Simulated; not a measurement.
# TaSiAs: a trial structure relaxed, part 2 of 4

Aim: relax TaSiAs from this start, KZnP type (P6_3/mmc, No. 194), and see where it ends.

DFT PBEsol, scalar-relativistic, plane waves, PAW. The steps go on from the part before.

## 3. Coarse relaxation

Contents of input.yaml:

```yaml
crystal:
  lattice:
    - [3.58178152, 0.0, 0.0]
    - [-1.79089076, 3.1019137871, 0.0]
    - [0.0, 0.0, 8.8800194656]
  atoms:
    - { symbol: Ta, position: [0.0, 0.0, 0.0] }
    - { symbol: Ta, position: [0.0, 0.0, 0.5] }
    - { symbol: Si, position: [0.3333333333, 0.6666666667, 0.75] }
    - { symbol: Si, position: [0.6666666667, 0.3333333333, 0.25] }
    - { symbol: As, position: [0.3333333333, 0.6666666667, 0.25] }
    - { symbol: As, position: [0.6666666667, 0.3333333333, 0.75] }
basis:
  ecutwfc: 420
kpoints:
  mp_grid: { grid: [6, 6, 2] }
hamiltonian:
  xc: pbesol
scf:
  occupations: { method: gaussian, width: 0.1 }
  lower_state_search: "off"
output:
  forces: true
  stress: true
  eigenvalues: true
relax:
  adjacent_minimum: "off"
  f_tol: 0.04
  max_steps: 70
  cell: { stress_tol: 0.4 }
```

Started as:

```bash
$ dft run input.yaml --threads 1 --pin off --max-ram 2560MiB --backend cpu --events-out ev --progress --plain --runs-dir out
```

The log of the run:

```text
Warning: RAYON_NUM_THREADS=1 ignored (pool sized by the plan → 1); use --threads N
Engine: dft, aarch64-unknown-linux-gnu
Pseudopotentials: kind: paw
Pseudopotential: Ta, paw, valence charge 13, recommended cutoff 420 eV (normal), Ta.paw
Pseudopotential: Si, paw, valence charge 4, recommended cutoff 420 eV (normal), Si.paw
Pseudopotential: As, paw, valence charge 15, recommended cutoff 420 eV (normal), As.paw
Functional definition: PBEsol
  exchange = pbesol_x
  correlation = pbesol_c
Crystal: 6 atoms, lattice volume = 98.660 Å³
Basis set: ecut = 420 eV, 1883 PW (Γ), exchange–correlation on 48×48×120 points (8 copies of the dense FFT grid, shifted against one another)
Bands: 39, of which v1, the nominal top of the filled ones, is band 32 counted from 1 (31 counted from 0)
Symmetry: 24 space group operations
Space group: P63/mmc (ITA 194), of the structure as read, at distance tolerance 4.6e-5 Å
k-points: 14 of 72
Non-local potential: Ta, projectors of the file, l = 0: 3, l = 1: 2, l = 2: 2, l = 3: 1
Non-local potential: Si, projectors of the file, l = 0: 2, l = 1: 2, l = 2: 2
Non-local potential: As, projectors of the file, l = 0: 2, l = 1: 2, l = 2: 3, l = 3: 1
PAW form: soft (Blöchl's): semilocal exchange-correlation on the pseudo side does not see the compensation charge
PAW frozen core: Ta, regenerated for the run's functional, and the local potential with it (the file was generated under x = pbe(κ = 0.804, μ = 0.2195149727645171), c = pbe(β = 0.06672455060314922))
PAW frozen core: Si, regenerated for the run's functional, and the local potential with it (the file was generated under x = pbe(κ = 0.804, μ = 0.2195149727645171), c = pbe(β = 0.06672455060314922))
PAW frozen core: As, regenerated for the run's functional, and the local potential with it (the file was generated under x = pbe(κ = 0.804, μ = 0.2195149727645171), c = pbe(β = 0.06672455060314922))
PAW one-centre angular grid: Ta, 590 points (default); XC on 64 Gauss nodes
PAW one-centre angular grid: Si, 110 points (default); XC on 64 Gauss nodes
PAW one-centre angular grid: As, 590 points (default); XC on 64 Gauss nodes
Initial density: superposition of atomic densities (neutral atoms: chi_scale 0, normalization atom), corrected by the library's trained network
Initial wavefunctions: pseudopotential atomic-orbital guess
Functional: x = pbesol(κ = 0.804, μ = 0.12345679012345678), c = pbesol(β = 0.046)
SCF iter   1: F=—  HF=-30472.414127 eV  |F-HF|=—  |Δ(HF+E_count)|=         —  Δρ=8.29e-3  dr2=5.65e-2  ethr=1.77e-3  ⟨swp⟩=6.3  Hψ=2358  notcnv=0
preconditioner: auto → Kerker (q_TF=auto, 2.538 Å⁻¹)  [metal: Δε(μ)=0.017 eV  Ē_g=7.261 eV  σ=0.100 eV  W_gap=0.10  n_scr=36 (ndim 8)  ℏωp=19.8 eV  f_vac=0.000  D(μ)=6.63/eV (n_scr^D=62)]
SCF iter   2: F=—  HF=-30472.407527 eV  |F-HF|=—  |Δ(HF+E_count)|=   6.60e-3  Δρ=4.75e-3  dr2=1.62e-2  ethr=8.82e-5  ⟨swp⟩=1.3  Hψ=663  notcnv=0
SCF iter   3: F=—  HF=-30472.405049 eV  |F-HF|=—  |Δ(HF+E_count)|=   2.48e-3  Δρ=6.47e-4  dr2=6.24e-4  ethr=2.54e-5  ⟨swp⟩=2.0  Hψ=710  notcnv=0
SCF iter   4: F=—  HF=-30472.404863 eV  |F-HF|=—  |Δ(HF+E_count)|=   1.87e-4  Δρ=2.84e-4  dr2=7.59e-5  ethr=9.74e-7  ⟨swp⟩=2.0  Hψ=949  notcnv=0
SCF iter   5: F=—  HF=-30472.404827 eV  |F-HF|=—  |Δ(HF+E_count)|=   3.55e-5  Δρ=1.07e-4  dr2=1.07e-5  ethr=1.19e-7  ⟨swp⟩=2.2  Hψ=838  notcnv=0
SCF iter   6: F=—  HF=-30472.404825 eV  |F-HF|=—  |Δ(HF+E_count)|=   2.65e-6  Δρ=2.24e-5  dr2=5.55e-7  ethr=1.67e-8  ⟨swp⟩=2.4  Hψ=869  notcnv=0
SCF iter   7: F=-30472.404824 eV  HF=-30472.404825 eV  |F-HF|=9.66e-9  |Δ(HF+E_count)|=   1.20e-7  Δρ=3.21e-6  dr2=1.42e-8  ethr=1.56e-10  ⟨swp⟩=9.4  Hψ=2450  notcnv=0
SCF 1 converged in 7 iterations: F = -30472.404824 eV  dr2 = 1.42e-8
relax step   1: F+E_penalty+E_count = -30472.40482449 eV  Δ(F+E_penalty+E_count) = +0.000e0 eV  max|allowed force component| = 6.380e-17 eV/Å  Δτ_max = 0.0000 Å  P = +19.484 GPa  Ω = 98.660 Å³  (7 SCF iters, dr2 threshold 1.00e-7 eV, accepted)
Crystal: 6 atoms, lattice volume = 104.079 Å³
Basis set: ecut = 420 eV, 2033 PW (Γ), exchange–correlation on 48×48×120 points (8 copies of the dense FFT grid, shifted against one another)
Initial density: handed on by an earlier stage of this run
Initial wavefunctions: those handed on with the density
iter 1 solved again at ethr=2.47e-4 eV; its pass at ethr=3.10e-3 eV (dr2=1.58e-1 eV) is discarded
SCF iter   1: F=—  HF=-30474.447606 eV  |F-HF|=—  |Δ(HF+E_count)|=         —  Δρ=1.25e-2  dr2=1.58e-1  ethr=2.47e-4  ⟨swp⟩=1.0  Hψ=3401  notcnv=0
preconditioner: auto → Kerker (q_TF=auto, 2.516 Å⁻¹)  [metal: Δε(μ)=0.047 eV  Ē_g=6.947 eV  σ=0.100 eV  W_gap=0.26  n_scr=36 (ndim 8)  ℏωp=19.3 eV  f_vac=0.000  D(μ)=5.42/eV (n_scr^D=50)]
SCF iter   2: F=—  HF=-30474.425652 eV  |F-HF|=—  |Δ(HF+E_count)|=   2.20e-2  Δρ=7.53e-3  dr2=6.28e-2  ethr=2.46e-4  ⟨swp⟩=1.0  Hψ=546  notcnv=0
SCF iter   3: F=—  HF=-30474.411869 eV  |F-HF|=—  |Δ(HF+E_count)|=   1.38e-2  Δρ=9.39e-4  dr2=1.38e-3  ethr=9.82e-5  ⟨swp⟩=2.0  Hψ=680  notcnv=0
SCF iter   4: F=—  HF=-30474.411499 eV  |F-HF|=—  |Δ(HF+E_count)|=   3.70e-4  Δρ=4.76e-4  dr2=3.81e-4  ethr=2.16e-6  ⟨swp⟩=2.0  Hψ=982  notcnv=0
SCF iter   5: F=—  HF=-30474.411213 eV  |F-HF|=—  |Δ(HF+E_count)|=   2.86e-4  Δρ=1.52e-4  dr2=3.59e-5  ethr=5.95e-7  ⟨swp⟩=2.0  Hψ=966  notcnv=0
SCF iter   6: F=—  HF=-30474.411197 eV  |F-HF|=—  |Δ(HF+E_count)|=   1.60e-5  Δρ=3.00e-5  dr2=7.57e-7  ethr=5.61e-8  ⟨swp⟩=2.0  Hψ=974  notcnv=0
SCF iter   7: F=-30474.411197 eV  HF=-30474.411197 eV  |F-HF|=5.16e-9  |Δ(HF+E_count)|=   6.47e-8  Δρ=4.88e-6  dr2=1.50e-8  ethr=9.37e-10  ⟨swp⟩=7.4  Hψ=2811  notcnv=0
SCF 2 converged in 7 iterations: F = -30474.411197 eV  dr2 = 1.50e-8
relax step   2: F+E_penalty+E_count = -30474.41119682 eV  Δ(F+E_penalty+E_count) = -2.006e0 eV  max|allowed force component| = 4.005e-16 eV/Å  Δτ_max = 0.0000 Å  P = +5.578 GPa  Ω = 104.079 Å³  energy of the carried Pulay correction = -1.295e-3 eV  (7 SCF iters, dr2 threshold 6.00e-7 eV, accepted)
Crystal: 6 atoms, lattice volume = 103.596 Å³
Basis set: ecut = 420 eV, 2007 PW (Γ), exchange–correlation on 48×48×120 points (8 copies of the dense FFT grid, shifted against one another)
iter 1 solved again at ethr=6.33e-5 eV; its pass at ethr=3.10e-3 eV (dr2=4.05e-2 eV) is discarded
SCF iter   1: F=—  HF=-30475.636140 eV  |F-HF|=—  |Δ(HF+E_count)|=         —  Δρ=8.30e-3  dr2=3.99e-2  ethr=6.33e-5  ⟨swp⟩=1.9  Hψ=3290  notcnv=0
preconditioner: auto → Kerker (q_TF=auto, 2.518 Å⁻¹)  [metal: Δε(μ)=0.076 eV  Ē_g=6.828 eV  σ=0.100 eV  W_gap=0.37  n_scr=36 (ndim 8)  ℏωp=19.3 eV  f_vac=0.000  D(μ)=6.39/eV (n_scr^D=56)]
SCF iter   2: F=—  HF=-30475.631582 eV  |F-HF|=—  |Δ(HF+E_count)|=   4.56e-3  Δρ=4.91e-3  dr2=1.44e-2  ethr=6.23e-5  ⟨swp⟩=1.1  Hψ=547  notcnv=0
SCF iter   3: F=—  HF=-30475.629781 eV  |F-HF|=—  |Δ(HF+E_count)|=   1.80e-3  Δρ=4.66e-4  dr2=2.62e-4  ethr=2.25e-5  ⟨swp⟩=2.1  Hψ=725  notcnv=0
SCF iter   4: F=—  HF=-30475.629607 eV  |F-HF|=—  |Δ(HF+E_count)|=   1.74e-4  Δρ=2.59e-4  dr2=8.95e-5  ethr=4.10e-7  ⟨swp⟩=2.0  Hψ=974  notcnv=0
SCF iter   5: F=—  HF=-30475.629590 eV  |F-HF|=—  |Δ(HF+E_count)|=   1.71e-5  Δρ=1.04e-4  dr2=1.71e-5  ethr=1.40e-7  ⟨swp⟩=2.6  Hψ=995  notcnv=0
SCF iter   6: F=—  HF=-30475.629586 eV  |F-HF|=—  |Δ(HF+E_count)|=   4.40e-6  Δρ=2.07e-5  dr2=8.63e-7  ethr=2.67e-8  ⟨swp⟩=2.0  Hψ=965  notcnv=0
SCF iter   7: F=-30475.629585 eV  HF=-30475.629585 eV  |F-HF|=1.09e-8  |Δ(HF+E_count)|=   4.06e-7  Δρ=2.36e-6  dr2=1.10e-8  ethr=9.37e-10  ⟨swp⟩=7.1  Hψ=2710  notcnv=0
SCF 3 converged in 7 iterations: F = -30475.629585 eV  dr2 = 1.10e-8
relax step   3: F+E_penalty+E_count = -30475.62958519 eV  Δ(F+E_penalty+E_count) = -1.218e0 eV  max|allowed force component| = 7.401e-17 eV/Å  Δτ_max = 0.0000 Å  P = +2.323 GPa  Ω = 103.596 Å³  energy of the carried Pulay correction = -1.149e-3 eV  (7 SCF iters, dr2 threshold 6.00e-7 eV, accepted)
[... from here on, the SCF cycles and remarks between the steps are left out ...]
relax step   4: F+E_penalty+E_count = -30476.80217624 eV  Δ(F+E_penalty+E_count) = -1.173e0 eV  max|allowed force component| = 1.480e-16 eV/Å  Δτ_max = 0.0000 Å  P = +1.788 GPa  Ω = 101.661 Å³  energy of the carried Pulay correction = -6.516e-4 eV  (7 SCF iters, dr2 threshold 6.00e-7 eV, accepted)
relax step   5: F+E_penalty+E_count = -30477.86751023 eV  Δ(F+E_penalty+E_count) = -1.065e0 eV  max|allowed force component| = 3.207e-16 eV/Å  Δτ_max = 0.0000 Å  P = +1.354 GPa  Ω = 99.448 Å³  energy of the carried Pulay correction = -7.633e-5 eV  (6 SCF iters, dr2 threshold 6.00e-7 eV, accepted)
relax step   6: F+E_penalty+E_count = -30478.64759937 eV  Δ(F+E_penalty+E_count) = -7.801e-1 eV  max|allowed force component| = 6.600e-16 eV/Å  Δτ_max = 0.0000 Å  P = +2.751 GPa  Ω = 96.809 Å³  energy of the carried Pulay correction = +6.193e-4 eV  (6 SCF iters, dr2 threshold 6.00e-7 eV, accepted)
relax step   7: F+E_penalty+E_count = -30479.35950040 eV  Δ(F+E_penalty+E_count) = -7.119e-1 eV  max|allowed force component| = 1.480e-16 eV/Å  Δτ_max = 0.0000 Å  P = +3.525 GPa  Ω = 94.676 Å³  energy of the carried Pulay correction = +1.202e-3 eV  (7 SCF iters, dr2 threshold 6.00e-7 eV, accepted)
relax step   8: F+E_penalty+E_count = -30479.74066878 eV  Δ(F+E_penalty+E_count) = -3.812e-1 eV  max|allowed force component| = 4.873e-16 eV/Å  Δτ_max = 0.0000 Å  P = +4.934 GPa  Ω = 92.752 Å³  energy of the carried Pulay correction = +1.742e-3 eV  (7 SCF iters, dr2 threshold 6.00e-7 eV, accepted)
relax step   9: F+E_penalty+E_count = -30480.52306307 eV  Δ(F+E_penalty+E_count) = -7.824e-1 eV  max|allowed force component| = 2.972e-16 eV/Å  Δτ_max = 0.0000 Å  P = +1.744 GPa  Ω = 92.276 Å³  energy of the carried Pulay correction = +1.904e-3 eV  (6 SCF iters, dr2 threshold 6.00e-7 eV, accepted)
relax step  10: F+E_penalty+E_count = -30480.52367942 eV  Δ(F+E_penalty+E_count) = -6.164e-4 eV  max|allowed force component| = 6.596e-16 eV/Å  Δτ_max = 0.0000 Å  P = -1.186 GPa  Ω = 93.671 Å³  energy of the carried Pulay correction = +1.539e-3 eV  (6 SCF iters, dr2 threshold 6.00e-7 eV, accepted)
relax step  11: F+E_penalty+E_count = -30480.53101409 eV  Δ(F+E_penalty+E_count) = -7.335e-3 eV  max|allowed force component| = 6.172e-16 eV/Å  Δτ_max = 0.0000 Å  P = -0.606 GPa  Ω = 93.480 Å³  energy of the carried Pulay correction = +1.585e-3 eV  (6 SCF iters, dr2 threshold 6.00e-7 eV, accepted)
relax step  12: F+E_penalty+E_count = -30480.53207672 eV  Δ(F+E_penalty+E_count) = -1.063e-3 eV  max|allowed force component| = 5.798e-16 eV/Å  Δτ_max = 0.0000 Å  P = +0.051 GPa  Ω = 93.078 Å³  energy of the carried Pulay correction = +1.693e-3 eV  (6 SCF iters, dr2 threshold 6.00e-7 eV, accepted)
relax step  13: F+E_penalty+E_count = -30480.68335851 eV  Δ(F+E_penalty+E_count) = -1.513e-1 eV  max|allowed force component| = 5.806e-16 eV/Å  Δτ_max = 0.0000 Å  P = +1.864 GPa  Ω = 93.078 Å³  stress off target by 2.76e0 GPa  SCF on the basis re-selected at this cell (its energy is not comparable with the rows above)  (6 SCF iters)
relax step  14: F+E_penalty+E_count = -30480.69346479 eV  Δ(F+E_penalty+E_count) = -1.011e-2 eV  max|allowed force component| = 7.838e-17 eV/Å  Δτ_max = 0.0000 Å  P = +0.231 GPa  Ω = 94.044 Å³  energy of the carried Pulay correction = -2.778e-4 eV  (6 SCF iters, dr2 threshold 6.00e-7 eV, accepted)
iter 1 solved again at ethr=4.48e-8 eV; its pass at ethr=3.10e-3 eV (dr2=2.86e-5 eV) is discarded
SCF iter   1: F=—  HF=-30480.693794 eV  |F-HF|=—  |Δ(HF+E_count)|=         —  Δρ=1.35e-4  dr2=3.81e-7  ethr=4.48e-8  ⟨swp⟩=3.1  Hψ=3504  notcnv=0
preconditioner: auto → Resta (q_TF=auto, 2.559 Å⁻¹)  ε∞=8.8  [insulator: Δε(μ)=0.179 eV  Ē_g=7.253 eV  σ=0.100 eV  W_gap=0.79  n_scr=22 (ndim 8)  ℏωp=20.3 eV  f_vac=0.000  D(μ)=1.84/eV (n_scr^D=8)  ε∞_Penn≈8.8]
SCF iter   2: F=—  HF=-30480.693795 eV  |F-HF|=—  |Δ(HF+E_count)|=   1.23e-6  Δρ=6.85e-5  dr2=1.02e-7  ethr=5.95e-10  ⟨swp⟩=2.5  Hψ=973  notcnv=0
SCF iter   3: F=—  HF=-30480.693795 eV  |F-HF|=—  |Δ(HF+E_count)|=   2.55e-7  Δρ=6.26e-6  dr2=1.17e-9  ethr=1.60e-10  ⟨swp⟩=1.0  Hψ=546  notcnv=0
iter 4 did not close the SCF: its close was put off for the readings that it lacked (scf_convergence_deferred on its scf_iter line)
SCF iter   4: F=-30480.693795 eV  HF=-30480.693795 eV  |F-HF|=4.37e-11  |Δ(HF+E_count)|=  2.33e-10  Δρ=4.58e-7  dr2=7.39e-11  ethr=1.82e-12  ⟨swp⟩=2.0  Hψ=960  notcnv=0
iter 5 did not close the SCF: its close was put off for the readings that it lacked (scf_convergence_deferred on its scf_iter line)
SCF iter   5: F=-30480.693795 eV  HF=-30480.693795 eV  |F-HF|=7.28e-12  |Δ(HF+E_count)|=  3.64e-11  Δρ=9.51e-8  dr2=4.67e-12  ethr=1.00e-12  ⟨swp⟩=1.0  Hψ=546  notcnv=0
iter 6 did not close the SCF: its close was put off for the readings that it lacked (scf_convergence_deferred on its scf_iter line)
SCF iter   6: F=-30480.693795 eV  HF=-30480.693795 eV  |F-HF|=7.28e-12  |Δ(HF+E_count)|=  1.46e-11  Δρ=1.45e-8  dr2=1.93e-13  ethr=1.00e-12  ⟨swp⟩=1.0  Hψ=546  notcnv=0
iter 7 did not close the SCF: its close was put off for the readings that it lacked (scf_convergence_deferred on its scf_iter line)
SCF iter   7: F=-30480.693795 eV  HF=-30480.693795 eV  |F-HF|=1.46e-11  |Δ(HF+E_count)|=  1.46e-11  Δρ=2.87e-9  dr2=1.01e-14  ethr=1.00e-12  ⟨swp⟩=1.0  Hψ=546  notcnv=0
SCF iter   8: F=-30480.693795 eV  HF=-30480.693795 eV  |F-HF|=7.28e-12  |Δ(HF+E_count)|=    0.00e0  Δρ=6.34e-10  dr2=6.07e-16  ethr=1.00e-12  ⟨swp⟩=1.1  Hψ=1175  notcnv=0
SCF 15 converged in 8 iterations: F = -30480.693795 eV  dr2 = 6.07e-16
relax step  15: F+E_penalty+E_count = -30480.69379523 eV  Δ(F+E_penalty+E_count) = -3.304e-4 eV  max|allowed force component| = 1.056e-16 eV/Å  Δτ_max = 0.0000 Å  P = +0.234 GPa  Ω = 94.044 Å³  stress off target by 3.62e-1 GPa  SCF on the basis re-selected at this cell (its energy is not comparable with the rows above)  (8 SCF iters)
basis re-selected at this cell: Δ(F+E_penalty+E_count) = -3.304e-4 eV, ΔP = +0.003 GPa vs the last step (what re-selecting the basis moved, of the pressure what is left beyond the Pulay correction that the steps carried, after the strain that the cell walked since its last selection, with what the two solves' SCF thresholds leave and, on support functions, any second-order correction that the steps lacked; it is no measure of the basis error at this ecutwfc). This SCF's stress stands 3.62e-1 GPa from its target on what of the cell is left free (relax.cell.stress_tol is 4.00e-1 GPa) and its largest allowed force component is 1.06e-16 eV/Å (relax.f_tol is 4.00e-2 eV/Å): within both
SCF converged after 8 iterations
Free energy (F): -30480.693795 eV
Harris-Foulkes:  -30480.693795 eV  (|F-HF|=7.28e-12)
Internal energy: -30480.684601 eV  (E = F + TS)
E sigma→0 (E₀):  -30480.689198 eV
Entropy (-TS):   -0.009195 eV (-1.532 meV/atom)
Fermi energy:    16.357036 eV
--- Per-component energies (eV) ---
  E_band       = -527.749144
  E_kinetic    = 1028.637859
  E_local      = -4393.276854  (includes V_loc(G=0)·N_el)
  E_nonlocal   = -1249.198321
  E_hartree    = 2263.976707
  E_xc         = -706.658316
  E_vxc        = -667.578376  (∫ρ·V_xc dr)
  E_paw        = -21129.219253  (= ΣΔE_a)
  E_vpaw       = 225.712837  (= ΣTr[D̂ρ^β])
  E_aug_tail   = 0.000297  (compensation charges beyond the density's cutoff)
  E_ewald      = -6297.369992
  E_core_change = 2.423272  (= ΣΔE_core)
  E_smearing   = -0.009195  (= −TS)
  E_closure    = 0.000000  (closes the sum)
  Σ components = -30480.693795   (vs F -30480.693795, Δ=0.00e0)
--- Forces (eV/Å), atoms counted from 1 ---
  atom   1  Ta     0.00000000    -0.00000000     0.00000000
  atom   2  Ta     0.00000000     0.00000000     0.00000000
  atom   3  Si    -0.00000000    -0.00000000     0.00000000
  atom   4  Si    -0.00000000     0.00000000    -0.00000000
  atom   5  As     0.00000000    -0.00000000     0.00000000
  atom   6  As     0.00000000     0.00000000    -0.00000000
  max |Σ_I F_I| component: 1.11e-16 eV/Å
--- Stress (GPa, compression-positive) ---
        0.362467       0.000000      -0.000000
        0.000000       0.362467      -0.000000
       -0.000000      -0.000000      -0.022806
  P = ⅓ Tr σ = 0.2340 GPa (2.340 kbar)
--- Band table (eV; the first three rows and the last of 14) ---
  k-point 0: bands = ["-51.9680", "-51.8778", "-20.1061", "-20.1061", "-20.1049", "-20.1008", "-20.1008", "-20.1005", "-20.0980", "-20.0980", "-20.0979", "-20.0979", "-19.1050", "-18.5319", "-18.5319", "-18.3846", "-18.3846", "-17.8924", "1.3078", "4.5399", "8.1722", "9.8580", "9.8580", "9.8782", "12.4071", "12.4376", "12.4376", "13.3655", "13.3655", "13.4001", "14.2445", "15.1970", "15.1970", "15.2161", "15.2161", "19.3803", "19.3803", "20.2343", "20.3215"]
  k-point 1: bands = ["-51.9230", "-51.9230", "-20.1049", "-20.1049", "-20.1049", "-20.1049", "-20.1021", "-20.1021", "-20.0965", "-20.0965", "-20.0965", "-20.0965", "-18.5239", "-18.5239", "-18.4589", "-18.4589", "-18.4589", "-18.4589", "2.4734", "2.4734", "10.0847", "10.0847", "10.9759", "10.9759", "10.9759", "10.9759", "12.9784", "12.9784", "13.5992", "13.5992", "13.5992", "13.5992", "16.9095", "16.9095", "18.7800", "18.7800", "18.7800", "18.7800", "19.3904"]
  k-point 2: bands = ["-51.9680", "-51.8777", "-20.1053", "-20.1050", "-20.1044", "-20.1013", "-20.1006", "-20.1005", "-20.1002", "-20.0996", "-20.0960", "-20.0960", "-19.1036", "-18.5381", "-18.5338", "-18.3880", "-18.3848", "-17.8920", "1.5807", "4.4826", "8.1421", "8.4847", "9.9369", "10.7356", "11.6123", "11.6509", "12.5161", "12.9151", "13.2359", "14.3327", "14.6801", "15.4413", "15.4773", "16.2657", "16.9259", "18.8397", "19.3441", "19.6164", "20.3443"]
  k-point 13: bands = ["-51.9229", "-51.9229", "-20.1022", "-20.1022", "-20.1012", "-20.1012", "-20.1011", "-20.1011", "-20.0992", "-20.0992", "-20.0965", "-20.0965", "-18.5197", "-18.5197", "-18.4733", "-18.4733", "-18.4711", "-18.4711", "3.7712", "3.7712", "6.4155", "6.4155", "9.3027", "9.3027", "12.7911", "12.7911", "13.7494", "13.7494", "15.8377", "15.8377", "16.1946", "16.1946", "16.5011", "16.5011", "17.8632", "17.8632", "18.6619", "18.6619", "18.7755"]
--- Relaxed structure (13 steps of the walk, 13 accepted, 2 SCFs on fresh bases) ---
  F+E_penalty+E_count = -30480.69379523 eV   max|allowed force component| = 1.056e-16 eV/Å   (the final SCF, on the basis selected at the relaxed cell)
  cell:  # Å, volume = 94.0444 Å³
    - [4.460453963742271, -6.158136140869662e-34, 0.0]
    - [-2.2302269818711355, 3.8628664450117998, 0.0]
    - [0.0, 0.0, 5.458134485612828]
  atoms:
    - { symbol: Ta, position: [4.920164911613153e-34, -3.573319191333957e-35, -3.1026393491895386e-35] }
    - { symbol: Ta, position: [4.160734273367074e-34, -2.1827967910863538e-35, 0.49999999999999994] }
    - { symbol: Si, position: [0.33333333333333326, 0.6666666666666665, 0.75] }
    - { symbol: Si, position: [0.6666666666666665, 0.33333333333333326, 0.24999999999999997] }
    - { symbol: As, position: [0.33333333333333326, 0.6666666666666665, 0.24999999999999997] }
    - { symbol: As, position: [0.6666666666666665, 0.33333333333333326, 0.75] }
```

Wall time 61 s (1 thread of Arm Neoverse V2, shared host); peak memory 0.39 GiB.

The steps of the relaxation:

| step | energy from step 1 (eV/cell) | largest force component (eV/Å) | pressure (GPa) | volume (Å³) |
| --- | --- | --- | --- | --- |
| 1 | 0.0000 | 0.0000 | 19.48 | 98.66 |
| 2 | -2.0064 | 0.0000 | 5.58 | 104.08 |
| 3 | -3.2248 | 0.0000 | 2.32 | 103.60 |
| 4 | -4.3974 | 0.0000 | 1.79 | 101.66 |
| 5 | -5.4627 | 0.0000 | 1.35 | 99.45 |
| 6 | -6.2428 | 0.0000 | 2.75 | 96.81 |
| 7 | -6.9547 | 0.0000 | 3.53 | 94.68 |
| 8 | -7.3358 | 0.0000 | 4.93 | 92.75 |
| 9 | -8.1182 | 0.0000 | 1.74 | 92.28 |
| 10 | -8.1189 | 0.0000 | -1.19 | 93.67 |
| 11 | -8.1262 | 0.0000 | -0.61 | 93.48 |
| 12 | -8.1273 | 0.0000 | 0.05 | 93.08 |
| 13 | -8.2785 | 0.0000 | 1.86 | 93.08 |
| 14 | -8.2886 | 0.0000 | 0.23 | 94.04 |
| 15 | -8.2890 | 0.0000 | 0.23 | 94.04 |

Step 1 is the start. Steps 13, 15 each repeat the geometry before them on a plane-wave basis chosen anew, so the energy can jump there without any move.

|  | before | after | change |
| --- | --- | --- | --- |
| a (Å) | 3.582 | 4.460 | +24.5 % |
| b (Å) | 3.582 | 4.460 | +24.5 % |
| c (Å) | 8.880 | 5.458 | -38.5 % |
| volume (Å³/atom) | 16.44 | 15.67 | -4.7 % |
| shortest distance (Å) | 2.068 | 2.575 | +24.5 % |
| space group (0.01 Å) | P6_3/mmc | P6_3/mmc | same |

The run keeps the 24 symmetry operations of the start, so it could not have lowered the symmetry.

(Continued in part 3 of 4.)
